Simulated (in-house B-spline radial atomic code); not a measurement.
# Fm⁴⁷⁺: excited configurations in jj coupling

How much energy does it take to promote electrons of Fm⁴⁷⁺ to other shells? Each configuration is solved by itself and compared with the reference.

Program: in-house B-spline radial atomic code version 1. Level of theory: Dirac-Hartree-Fock, average of configuration, Fermi nucleus, basis-set limit. These are calculated values, not measurements, unless marked.

### Step 1. Starting point

- element: fermium (Z = 100)
- charge: +47
- electrons: 53
- configuration: 1s2 2s2 2p6 3s2 3p6 3d10 4s2 4p6 4d10 4f-6 4f+1
- Hamiltonian: Dirac-Coulomb
- nucleus: Fermi, rms radius 5.885 fm

In configurations, a minus sign after the shell means j = l − 1/2 and a plus sign j = l + 1/2; the count of electrons follows.

The run's settings:

```ini
Z = 100
electrons = 53.0
configuration = 1s2 2s2 2p6 3s2 3p6 3d10 4s2 4p6 4d10 4f-6 4f+1
hamiltonian = dirac
method = hf
spin_polarised = False
nucleus = fermi
rms_radius = 5.885171946257791
mass_number = 257
atomic_mass = 257.095105419
speed_of_light = 137.035999084
```

This reference run was done before. Its total energy is -33478.781405 hartree, and its levels are (the highest eight at most):

```csv
orbital,occupation,energy (eV),<r> (bohr)
3d5/2,6,-6555.19,0.1259
4s1/2,2,-3855.18,0.2704
4p1/2,2,-3664.98,0.2663
4p3/2,4,-3234.11,0.2985
4d3/2,4,-2941.28,0.2880
4d5/2,6,-2842.60,0.2977
4f5/2,6,-2484.42,0.2717
4f7/2,1,-2453.22,0.2760
```

### Step 2. 1s2 2s2 2p6 3s2 3p6 3d10 4s2 4p6 4d-4 4d+5 4f-2 4f+5 7d-1

Changes to the settings of step 1:

```diff
@@ -2,3 +2,3 @@
 electrons = 53.0
-configuration = 1s2 2s2 2p6 3s2 3p6 3d10 4s2 4p6 4d10 4f-6 4f+1
+configuration = 1s2 2s2 2p6 3s2 3p6 3d10 4s2 4p6 4d-4 4d+5 4f-2 4f+5 7d-1
 hamiltonian = dirac
```

Results of the run (chosen fields of its result record, rounded):

```text
{
  "status": "converged",
  "scf [iteration, energy, orbital gradient]": [
    [1, -33247.4596073, 8.03],
    [2, -33390.3814342, 1.6],
    [3, -33397.3033308, 0.606],
    [4, -33398.3463654, 0.23],
    [5, -33398.5166711, 0.0585],
    [6, -33398.5268708, 0.00117],
    [7, -33398.5268748, 8.8e-06],
    [8, -33398.5268748, 1.99e-07]
  ],
  "energy [hartree]": {"total": -33398.5268747, "kinetic": 43312.8651492, "nuclear": -84084.4288932, "coulomb": 7821.61660397, "exact_exchange": -448.579734725},
  "breit [hartree]": {"gaunt": 56.0678, "retardation": -5.791405, "frequency_dependence": -1.502983},
  "qed [hartree]": {"self_energy": 49.11363, "uehling": -14.05492, "wichmann_kroll": 0.8163537},
  "recoil [hartree]": 0.03968085,
  "total_with_corrections [hartree]": -33313.8387158,
  "orbitals [hartree, bohr; first row names the columns]": [
    ["name", "occ", "eps", "<r>"],
    ["1s1/2", 2.0, -5335.2255, 0.012005],
    ["2s1/2", 2.0, -1100.0963, 0.049447],
    ["2p1/2", 2.0, -1065.9047, 0.039552],
    ["2p3/2", 4.0, -850.65214, 0.050885],
    ["3s1/2", 2.0, -344.52411, 0.12871],
    ["3p1/2", 2.0, -328.93392, 0.12028],
    ["3p3/2", 4.0, -277.32065, 0.14003],
    ["3d3/2", 4.0, -253.45872, 0.12013],
    ["3d5/2", 6.0, -243.6938, 0.12606],
    ["4s1/2", 2.0, -143.53964, 0.26958],
    ["4p1/2", 2.0, -136.2861, 0.26551],
    ["4p3/2", 4.0, -120.6644, 0.2972],
    ["4d3/2", 4.0, -109.36287, 0.28708],
    ["4d5/2", 5.0, -106.6651, 0.29559],
    ["4f5/2", 2.0, -93.021355, 0.27002],
    ["4f7/2", 5.0, -92.162491, 0.27381],
    ["7d3/2", 1.0, -28.290983, 1.2163]
  ],
  "sum_r [bohr^k]": {"-1": 841.1393, "1": 10.71114, "2": 4.219191},
  "energy_minus_base [hartree]": 80.2545301,
  "energy_minus_base_with_corrections [hartree]": 80.0774658
}
```

It took 0.74 s on 1 thread, shared host.

energy_minus_base is the energy less that of the reference run.

Radial density 4πr²n(r) and radial functions P(r) = rR(r):

```csv
r (bohr),4πr²n,4d5/2,4f7/2,7d3/2
0.00135,51.46,0.0001,0.0000,0.0002
0.00206,79.97,0.0004,0.0000,0.0005
0.00315,115.3,0.0014,0.0000,0.0013
0.00481,148.3,0.0045,0.0000,0.0033
0.00735,163.3,0.0142,0.0002,0.0087
0.0112,151.9,0.0428,0.0010,0.0228
0.0172,141.4,0.1229,0.0045,0.0586
0.0262,172.6,0.3130,0.0192,0.1364
0.0401,195.5,0.6885,0.0754,0.2754
0.0613,160.7,1.1730,0.2553,0.4194
0.0937,185.3,1.2491,0.7041,0.3377
0.143,145.5,0.1412,1.4567,-0.1865
0.219,108.3,-1.6600,2.0383,-0.5360
0.334,82.21,-1.9311,1.6433,0.3208
0.511,8.995,-0.6931,0.5958,0.3673
0.781,0.7491,-0.0587,0.0635,-0.8283
1.19,1.061,-0.0006,0.0010,1.0299
1.82,0.2555,0.0000,0.0000,0.5054
2.79,8.171e-05,0.0000,0.0000,0.0090
4.26,5.298e-10,0.0000,0.0000,0.0000
```

Clear maxima of the radial density (full grid of the record): 0.0073, 0.040, 0.094, 0.27, 1.5 bohr.

X-ray form factor of the spherical density:

```csv
sinθ/λ (1/Å),f (electrons)
0,53.000
0.1,52.695
0.2,51.849
0.3,50.621
0.4,49.168
0.6,45.829
0.8,41.845
1,37.389
1.4,28.939
1.8,22.417
2.5,16.064
4,10.240
6,5.866
```

### Step 3. 1s2 2s2 2p6 3s2 3p6 3d10 4s2 4p6 4d10 4f+6 5g+1

Changes to the settings of step 2:

```diff
@@ -2,3 +2,3 @@
 electrons = 53.0
-configuration = 1s2 2s2 2p6 3s2 3p6 3d10 4s2 4p6 4d-4 4d+5 4f-2 4f+5 7d-1
+configuration = 1s2 2s2 2p6 3s2 3p6 3d10 4s2 4p6 4d10 4f+6 5g+1
 hamiltonian = dirac
```

Result record:

```text
{
  "status": "converged",
  "scf [iteration, energy, orbital gradient]": [
    [1, -33285.9995857, 7.24],
    [2, -33424.3301882, 1.42],
    [3, -33430.4211105, 0.552],
    [4, -33431.3519812, 0.217],
    [5, -33431.5093331, 0.0495],
    [6, -33431.5177707, 0.000875],
    [7, -33431.517773, 1.6e-05],
    [8, -33431.517773, 3.95e-07]
  ],
  "energy [hartree]": {"total": -33431.517773, "kinetic": 43343.3085371, "nuclear": -84190.6103247, "coulomb": 7870.6876848, "exact_exchange": -454.903670269},
  "breit [hartree]": {"gaunt": 56.10293, "retardation": -5.802132, "frequency_dependence": -1.505409},
  "qed [hartree]": {"self_energy": 49.12358, "uehling": -14.05458, "wichmann_kroll": 0.8163347},
  "recoil [hartree]": 0.03971311,
  "total_with_corrections [hartree]": -33346.7973347,
  "orbitals [hartree, bohr; first row names the columns]": [
    ["name", "occ", "eps", "<r>"],
    ["1s1/2", 2.0, -5334.1601, 0.012005],
    ["2s1/2", 2.0, -1099.1324, 0.049452],
    ["2p1/2", 2.0, -1064.8755, 0.039555],
    ["2p3/2", 4.0, -849.72543, 0.050894],
    ["3s1/2", 2.0, -343.78124, 0.12871],
    ["3p1/2", 2.0, -328.0716, 0.12026],
    ["3p3/2", 4.0, -276.63408, 0.14005],
    ["3d3/2", 4.0, -252.46819, 0.12004],
    ["3d5/2", 6.0, -243.09045, 0.12596],
    ["4s1/2", 2.0, -142.75082, 0.26953],
    ["4p1/2", 2.0, -135.27935, 0.2655],
    ["4p3/2", 4.0, -119.99574, 0.2971],
    ["4d3/2", 4.0, -108.19997, 0.28734],
    ["4d5/2", 6.0, -105.9453, 0.29564],
    ["4f7/2", 6.0, -91.531625, 0.27377],
    ["5g9/2", 1.0, -48.133712, 0.5238]
  ],
  "sum_r [bohr^k]": {"-1": 842.2011, "1": 10.04776, "2": 2.882638},
  "energy_minus_base [hartree]": 47.2636318,
  "energy_minus_base_with_corrections [hartree]": 47.1188469
}
```

Wall time 0.65 s (1 thread, shared host).

### Step 4. Configuration 1s2 2s2 2p6 3s2 3p6 3d10 4s2 4p6 4d10 4f-2 4f+4 5p-1

Changes to the settings of step 3:

```diff
@@ -2,3 +2,3 @@
 electrons = 53.0
-configuration = 1s2 2s2 2p6 3s2 3p6 3d10 4s2 4p6 4d10 4f+6 5g+1
+configuration = 1s2 2s2 2p6 3s2 3p6 3d10 4s2 4p6 4d10 4f-2 4f+4 5p-1
 hamiltonian = dirac
```

Result record:

```text
{
  "status": "converged",
  "scf [iteration, energy, orbital gradient]": [
    [1, -33311.9356019, 7.22],
    [2, -33448.8205455, 1.75],
    [3, -33455.2817173, 0.674],
    [4, -33456.2589873, 0.261],
    [5, -33456.4200168, 0.0565],
    [6, -33456.4293896, 0.00125],
    [7, -33456.4293927, 7.65e-06],
    [8, -33456.4293927, 1.53e-07]
  ],
  "energy [hartree]": {"total": -33456.4293927, "kinetic": 43392.1595242, "nuclear": -84280.1017291, "coulomb": 7882.79374333, "exact_exchange": -451.280931115},
  "breit [hartree]": {"gaunt": 56.25942, "retardation": -5.815744, "frequency_dependence": -1.500909},
  "qed [hartree]": {"self_energy": 49.13191, "uehling": -14.05942, "wichmann_kroll": 0.8166834},
  "recoil [hartree]": 0.03965474,
  "total_with_corrections [hartree]": -33371.5577981,
  "orbitals [hartree, bohr; first row names the columns]": [
    ["name", "occ", "eps", "<r>"],
    ["1s1/2", 2.0, -5333.3723, 0.012005],
    ["2s1/2", 2.0, -1098.5692, 0.049456],
    ["2p1/2", 2.0, -1064.3149, 0.039558],
    ["2p3/2", 4.0, -849.16138, 0.050899],
    ["3s1/2", 2.0, -343.43295, 0.12875],
    ["3p1/2", 2.0, -327.8588, 0.12032],
    ["3p3/2", 4.0, -276.22907, 0.14009],
    ["3d3/2", 4.0, -252.33649, 0.12022],
    ["3d5/2", 6.0, -242.56766, 0.12594],
    ["4s1/2", 2.0, -142.62845, 0.26969],
    ["4p1/2", 2.0, -135.38675, 0.26554],
    ["4p3/2", 4.0, -119.80521, 0.29739],
    ["4d3/2", 4.0, -108.4054, 0.2874],
    ["4d5/2", 6.0, -105.61365, 0.29608],
    ["4f5/2", 2.0, -92.088705, 0.27021],
    ["4f7/2", 4.0, -91.276265, 0.27408],
    ["5p1/2", 1.0, -71.669343, 0.4901]
  ],
  "sum_r [bohr^k]": {"-1": 843.0961, "1": 10.01362, "2": 2.848994},
  "energy_minus_base [hartree]": 22.3520122,
  "energy_minus_base_with_corrections [hartree]": 22.3583835
}
```

It took 0.63 s on 1 thread, shared host.

### Step 5. Configuration 1s2 2s2 2p6 3s2 3p6 3d10 4s2 4p6 4d-3 4d+6 4f-5 4f+2 8g-1

Changes to the settings of step 4:

```diff
@@ -2,3 +2,3 @@
 electrons = 53.0
-configuration = 1s2 2s2 2p6 3s2 3p6 3d10 4s2 4p6 4d10 4f-2 4f+4 5p-1
+configuration = 1s2 2s2 2p6 3s2 3p6 3d10 4s2 4p6 4d-3 4d+6 4f-5 4f+2 8g-1
 hamiltonian = dirac
```

Result record:

```text
{
  "status": "converged",
  "scf [iteration, energy, orbital gradient]": [
    [1, -33236.5698285, 7.27],
    [2, -33380.6629715, 1.51],
    [3, -33387.3193921, 0.56],
    [4, -33388.3318044, 0.219],
    [5, -33388.5001534, 0.0576],
    [6, -33388.5097246, 0.00114],
    [7, -33388.5097281, 1.24e-05],
    [8, -33388.5097281, 5.18e-07]
  ],
  "energy [hartree]": {"total": -33388.5097282, "kinetic": 43300.7489665, "nuclear": -84049.7084688, "coulomb": 7810.5397242, "exact_exchange": -450.089950107},
  "breit [hartree]": {"gaunt": 56.08763, "retardation": -5.788548, "frequency_dependence": -1.50407},
  "qed [hartree]": {"self_energy": 49.11186, "uehling": -14.05509, "wichmann_kroll": 0.8163621},
  "recoil [hartree]": 0.03967237,
  "total_with_corrections [hartree]": -33303.8019068,
  "orbitals [hartree, bohr; first row names the columns]": [
    ["name", "occ", "eps", "<r>"],
    ["1s1/2", 2.0, -5335.5738, 0.012005],
    ["2s1/2", 2.0, -1100.3895, 0.049446],
    ["2p1/2", 2.0, -1066.147, 0.039549],
    ["2p3/2", 4.0, -850.98431, 0.050882],
    ["3s1/2", 2.0, -344.75151, 0.1287],
    ["3p1/2", 2.0, -329.31288, 0.12034],
    ["3p3/2", 4.0, -277.44818, 0.14],
    ["3d3/2", 4.0, -253.92931, 0.12047],
    ["3d5/2", 6.0, -243.74009, 0.12577],
    ["4s1/2", 2.0, -143.76856, 0.26959],
    ["4p1/2", 2.0, -136.52364, 0.26542],
    ["4p3/2", 4.0, -120.90424, 0.29723],
    ["4d3/2", 3.0, -110.01284, 0.28652],
    ["4d5/2", 6.0, -106.62541, 0.29602],
    ["4f5/2", 5.0, -93.287381, 0.26975],
    ["4f7/2", 2.0, -92.365931, 0.27403],
    ["8g7/2", 1.0, -18.661753, 1.7146]
  ],
  "sum_r [bohr^k]": {"-1": 840.7921, "1": 11.20614, "2": 5.891134},
  "energy_minus_base [hartree]": 90.2716767,
  "energy_minus_base_with_corrections [hartree]": 90.1142749
}
```

Wall time 0.76 s (1 thread, shared host).

### Step 6. Configuration 1s2 2s2 2p6 3s2 3p6 3d10 4s2 4p6 4d-3 4d+6 4f-4 4f+3 5p+1

Changes to the settings of step 5:

```diff
@@ -2,3 +2,3 @@
 electrons = 53.0
-configuration = 1s2 2s2 2p6 3s2 3p6 3d10 4s2 4p6 4d-3 4d+6 4f-5 4f+2 8g-1
+configuration = 1s2 2s2 2p6 3s2 3p6 3d10 4s2 4p6 4d-3 4d+6 4f-4 4f+3 5p+1
 hamiltonian = dirac
```

Result record:

```text
{
  "status": "converged",
  "scf [iteration, energy, orbital gradient]": [
    [1, -33285.0085577, 7.39],
    [2, -33426.4442404, 1.55],
    [3, -33433.5745964, 0.594],
    [4, -33434.6376412, 0.227],
    [5, -33434.8087853, 0.0576],
    [6, -33434.81938, 0.00126],
    [7, -33434.8193843, 8.19e-06],
    [8, -33434.8193843, 2.97e-07]
  ],
  "energy [hartree]": {"total": -33434.8193843, "kinetic": 43348.5455616, "nuclear": -84210.333813, "coulomb": 7876.07808688, "exact_exchange": -449.10921983},
  "breit [hartree]": {"gaunt": 56.13584, "retardation": -5.803709, "frequency_dependence": -1.512561},
  "qed [hartree]": {"self_energy": 49.12586, "uehling": -14.05459, "wichmann_kroll": 0.816347},
  "recoil [hartree]": 0.03971771,
  "total_with_corrections [hartree]": -33350.072483,
  "orbitals [hartree, bohr; first row names the columns]": [
    ["name", "occ", "eps", "<r>"],
    ["1s1/2", 2.0, -5333.9917, 0.012005],
    ["2s1/2", 2.0, -1098.9354, 0.049448],
    ["2p1/2", 2.0, -1064.6528, 0.039552],
    ["2p3/2", 4.0, -849.54636, 0.050886],
    ["3s1/2", 2.0, -343.44227, 0.12872],
    ["3p1/2", 2.0, -327.92396, 0.12034],
    ["3p3/2", 4.0, -276.19793, 0.14003],
    ["3d3/2", 4.0, -252.48445, 0.12044],
    ["3d5/2", 6.0, -242.50452, 0.12585],
    ["4s1/2", 2.0, -142.6015, 0.2697],
    ["4p1/2", 2.0, -135.24627, 0.26563],
    ["4p3/2", 4.0, -119.80782, 0.29743],
    ["4d3/2", 3.0, -108.68345, 0.28701],
    ["4d5/2", 6.0, -105.56554, 0.29629],
    ["4f5/2", 4.0, -92.033322, 0.27023],
    ["4f7/2", 3.0, -91.228552, 0.27442],
    ["5p3/2", 1.0, -65.826717, 0.53543]
  ],
  "sum_r [bohr^k]": {"-1": 842.3983, "1": 10.03942, "2": 2.88756},
  "energy_minus_base [hartree]": 43.9620205,
  "energy_minus_base_with_corrections [hartree]": 43.8436987
}
```

Wall time 0.65 s (1 thread, shared host).

### Step 7. Run with 1s2 2s2 2p6 3s2 3p6 3d10 4s2 4p6 4d10 4f-4 4f+3

Changes to the settings of step 6:

```diff
@@ -2,3 +2,3 @@
 electrons = 53.0
-configuration = 1s2 2s2 2p6 3s2 3p6 3d10 4s2 4p6 4d-3 4d+6 4f-4 4f+3 5p+1
+configuration = 1s2 2s2 2p6 3s2 3p6 3d10 4s2 4p6 4d10 4f-4 4f+3
 hamiltonian = dirac
```

Result record:

```text
{
  "status": "converged",
  "scf [iteration, energy, orbital gradient]": [
    [1, -33328.5624024, 7.22],
    [2, -33468.4351104, 1.47],
    [3, -33475.4894804, 0.557],
    [4, -33476.5407753, 0.214],
    [5, -33476.7101534, 0.0542],
    [6, -33476.7206027, 0.00111],
    [7, -33476.7206062, 9.59e-06],
    [8, -33476.7206062, 2.66e-07]
  ],
  "energy [hartree]": {"total": -33476.7206062, "kinetic": 43391.8715111, "nuclear": -84355.1102564, "coulomb": 7941.48351532, "exact_exchange": -454.965376237},
  "breit [hartree]": {"gaunt": 56.19959, "retardation": -5.806771, "frequency_dependence": -1.502804},
  "qed [hartree]": {"self_energy": 49.10501, "uehling": -14.05281, "wichmann_kroll": 0.8162313},
  "recoil [hartree]": 0.03968072,
  "total_with_corrections [hartree]": -33391.9224847,
  "orbitals [hartree, bohr; first row names the columns]": [
    ["name", "occ", "eps", "<r>"],
    ["1s1/2", 2.0, -5332.4861, 0.012005],
    ["2s1/2", 2.0, -1097.3902, 0.049451],
    ["2p1/2", 2.0, -1063.1553, 0.039555],
    ["2p3/2", 4.0, -847.97339, 0.050891],
    ["3s1/2", 2.0, -342.11496, 0.12878],
    ["3p1/2", 2.0, -326.60125, 0.12039],
    ["3p3/2", 4.0, -274.88559, 0.14012],
    ["3d3/2", 4.0, -251.21512, 0.12037],
    ["3d5/2", 6.0, -241.15217, 0.12594],
    ["4s1/2", 2.0, -141.71362, 0.27034],
    ["4p1/2", 2.0, -134.55162, 0.26629],
    ["4p3/2", 4.0, -118.95429, 0.29833],
    ["4d3/2", 4.0, -107.82212, 0.2882],
    ["4d5/2", 6.0, -104.68926, 0.29744],
    ["4f5/2", 4.0, -91.224047, 0.27169],
    ["4f7/2", 3.0, -90.276485, 0.27582]
  ],
  "sum_r [bohr^k]": {"-1": 843.846, "1": 9.819734, "2": 2.679852},
  "energy_minus_base [hartree]": 2.06079872,
  "energy_minus_base_with_corrections [hartree]": 1.99369696
}
```

It took 0.57 s on 1 thread, shared host.

### Step 8. Energies above the reference

| net move | configuration | energy above the reference (eV) | with Breit, QED, recoil (eV) | largest <r> (bohr) |
| --- | --- | --- | --- | --- |
| 2×4f5/2 → 2×4f7/2 | 1s2 2s2 2p6 3s2 3p6 3d10 4s2 4p6 4d10 4f-4 4f+3 | 56.077 | 54.251 | 0.298 |
| 4×4f5/2 → 3×4f7/2, 5p1/2 | 1s2 2s2 2p6 3s2 3p6 3d10 4s2 4p6 4d10 4f-2 4f+4 5p-1 | 608.23 | 608.40 | 0.490 |
| 4d3/2, 2×4f5/2 → 2×4f7/2, 5p3/2 | 1s2 2s2 2p6 3s2 3p6 3d10 4s2 4p6 4d-3 4d+6 4f-4 4f+3 5p+1 | 1196.27 | 1193.05 | 0.535 |
| 6×4f5/2 → 5×4f7/2, 5g9/2 | 1s2 2s2 2p6 3s2 3p6 3d10 4s2 4p6 4d10 4f+6 5g+1 | 1286.11 | 1282.17 | 0.524 |
| 4d5/2, 4×4f5/2 → 4×4f7/2, 7d3/2 | 1s2 2s2 2p6 3s2 3p6 3d10 4s2 4p6 4d-4 4d+5 4f-2 4f+5 7d-1 | 2183.84 | 2179.02 | 1.22 |
| 4d3/2, 4f5/2 → 4f7/2, 8g7/2 | 1s2 2s2 2p6 3s2 3p6 3d10 4s2 4p6 4d-3 4d+6 4f-5 4f+2 8g-1 | 2456.42 | 2452.13 | 1.71 |

**Reading.** The energies run from 56.077 eV (2×4f5/2 → 2×4f7/2) to 2456.42 eV (4d3/2, 4f5/2 → 4f7/2, 8g7/2). These are averages over configurations, without correlation, not spectroscopic levels.
